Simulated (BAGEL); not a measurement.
# HF/aug-cc-pVTZ (density fitting with qzvpp-jkfit) run of GeSe (Germanium monoselenide)

What is the vertical ionisation energy of GeSe (Germanium monoselenide) at HF/aug-cc-pVTZ (density fitting with qzvpp-jkfit)? 

The results are computed with BAGEL 1.2.2.

7 further runs of the same task are left out: 1 that didn't finish, 6 set aside as unsound or not needed.

**1. The molecule**

The species is GeSe (2 atoms), meant as a singlet with charge 0. SMILES: `[Ge-]#[Se+]`. Geometry: the measured bond length.

Bond lengths: Ge1–Se2 2.135 Å.

**2. The energy at HF/aug-cc-pVTZ (density fitting with qzvpp-jkfit)**

The input, input.json:

```json
{ "bagel" : [

{
  "title" : "molecule",
  "basis" : "aug-cc-pvtz.json",
  "df_basis" : "qzvpp-jkfit",
  "angstrom" : true,
  "geometry" : [
    { "atom" : "Ge", "xyz" : [       0.000000,       0.000000,       0.000000 ] },
    { "atom" : "Se", "xyz" : [       0.000000,       0.000000,       2.134629 ] }
  ]
},

{
  "title" : "hf"
},

{
  "title" : "print",
  "file" : "orbitals.molden",
  "orbitals" : true
}

]}
```

The basis set aug-cc-pVTZ is read from a file made from the Basis Set Exchange's data (not shown).

Command:

```
$ BAGEL_NUM_THREADS=1 BAGEL input.json > input.out
```

Log:

```text
* using 1 threads per process

  ===============================================================
  ===============================================================

  *** Geometry ***

  { "atom" : "Ge", "xyz" : [      0.000000,      0.000000,      0.000000 ] },
  { "atom" : "Se", "xyz" : [      0.000000,      0.000000,      4.033864 ] },

  Number of auxiliary basis functions:      532

  Since a DF basis is specified, we compute 2- and 3-index integrals:
    o Being stored without compression. Storage requirement is 0.059 GB

  Number of basis functions:      118
  Number of electrons      :       66

    * METHOD: MOLECULE                             0.40

  *** RHF ***

  === Nuclear Repulsion ===
   269.7165667706

      * DIIS with orbital gradients will be used.

  === RHF iteration (aug-cc-pvtz.json) ===
      0      -4475.21451766          0.01154157           0.16
      1      -4475.26407786          0.01066105           0.16
      2      -4475.33403697          0.00120861           0.16
      3      -4475.33545427          0.00044222           0.16
      4      -4475.33571496          0.00010320           0.15
      5      -4475.33573259          0.00004485           0.15
      6      -4475.33573640          0.00002099           0.16
      7      -4475.33573726          0.00000558           0.16
      8      -4475.33573729          0.00000213           0.15
      9      -4475.33573729          0.00000039           0.16
     10      -4475.33573729          0.00000013           0.16
     11      -4475.33573729          0.00000006           0.15
     12      -4475.33573729          0.00000002           0.15
     13      -4475.33573729          0.00000001           0.16
    * SCF iteration converged.

    * Permanent dipole moment:
           (   -0.000000,    -0.000000,     0.978897) a.u.

    * METHOD: HF                                   2.63

    * METHOD: PRINT                                0.02

  ===============================================================
```

Wall time 3.3 s (1 thread of Arm Neoverse V2, shared host); peak memory 0.19 GiB.

**3. The doublet cation at the same level**

Changes to input.json since step 2:

```diff
@@ -13,11 +13,5 @@
 
-{
-  "title" : "hf"
-},
+{ "title" : "uhf", "charge" : 1, "nopen" : 1 },
 
-{
-  "title" : "print",
-  "file" : "orbitals.molden",
-  "orbitals" : true
-}
+{ "title" : "print", "file" : "orbitals.molden", "orbitals" : true }
```

The basis set aug-cc-pVTZ is read from a file made from the Basis Set Exchange's data (not shown).

Command:

```
$ BAGEL_NUM_THREADS=1 BAGEL input.json > input.out
```

Log:

```text
* using 1 threads per process

  ===============================================================
  ===============================================================

  *** Geometry ***

  { "atom" : "Ge", "xyz" : [      0.000000,      0.000000,      0.000000 ] },
  { "atom" : "Se", "xyz" : [      0.000000,      0.000000,      4.033864 ] },

  Number of auxiliary basis functions:      532

  Since a DF basis is specified, we compute 2- and 3-index integrals:
    o Being stored without compression. Storage requirement is 0.059 GB

  Number of basis functions:      118
  Number of electrons      :       66

    * METHOD: MOLECULE                             0.40

  *** Open-shell HF ***

  === Nuclear Repulsion ===
   269.7165667706

      * DIIS with orbital gradients will be used.

  === UHF iteration (aug-cc-pvtz.json) ===
      0      -4474.89805085          0.01873356           0.32
      1      -4474.93622252          0.01876698           0.33
      2      -4474.95948125          0.01454748           0.33
      3      -4474.99775928          0.00081946           0.33
      4      -4474.99834464          0.00034193           0.33
      5      -4474.99848828          0.00011253           0.33
      6      -4474.99851397          0.00005419           0.31
      7      -4474.99852681          0.00002899           0.31
      8      -4474.99853533          0.00001920           0.30
      9      -4474.99854348          0.00001656           0.32
     10      -4474.99855466          0.00001013           0.32
     11      -4474.99856865          0.00000583           0.33
     12      -4474.99857704          0.00000451           0.32
     13      -4474.99858204          0.00000405           0.32
     14      -4474.99858811          0.00000359           0.32
     15      -4474.99859352          0.00000286           0.32
     16      -4474.99859774          0.00000220           0.32
     17      -4474.99859787          0.00000096           0.33
     18      -4474.99859786          0.00000065           0.32
     19      -4474.99859787          0.00000048           0.33
     20      -4474.99859787          0.00000024           0.32
     21      -4474.99859787          0.00000013           0.32
     22      -4474.99859788          0.00000005           0.32
     23      -4474.99859788          0.00000002           0.32
     24      -4474.99859788          0.00000000           0.32
    * SCF iteration converged.

    * S^2 (UHF) is 0.7946

    * Permanent dipole moment:
           (   -0.000000,     0.000000,     1.405893) a.u.

    * METHOD: UHF                                  8.51

    * METHOD: PRINT                                0.02

  ===============================================================
```

It took 9.3 s on 1 thread of Arm Neoverse V2, shared host; peak memory 0.19 GiB.

**4. What came out**

Level: HF/aug-cc-pVTZ (density fitting with qzvpp-jkfit).

| quantity | value |
| --- | --- |
| singlet GeSe: total energy | -4475.33574 Eh |
| singlet GeSe: dipole moment | 2.49 D |
| singlet GeSe: HOMO energy | -9.71 eV |
| singlet GeSe: LUMO energy | 0.16 eV |
| singlet GeSe: HOMO–LUMO gap | 9.87 eV |
| doublet cation: total energy | -4474.99860 Eh |
| doublet cation: ⟨S²⟩ | 0.795 |
| vertical ionisation energy (to the doublet cation) | 9.174 eV |

**Reading.** Removing an electron at fixed nuclei costs 9.17 eV (212 kcal/mol). The negative HOMO energy of the first species, 9.71 eV, lies 0.54 eV above that difference.
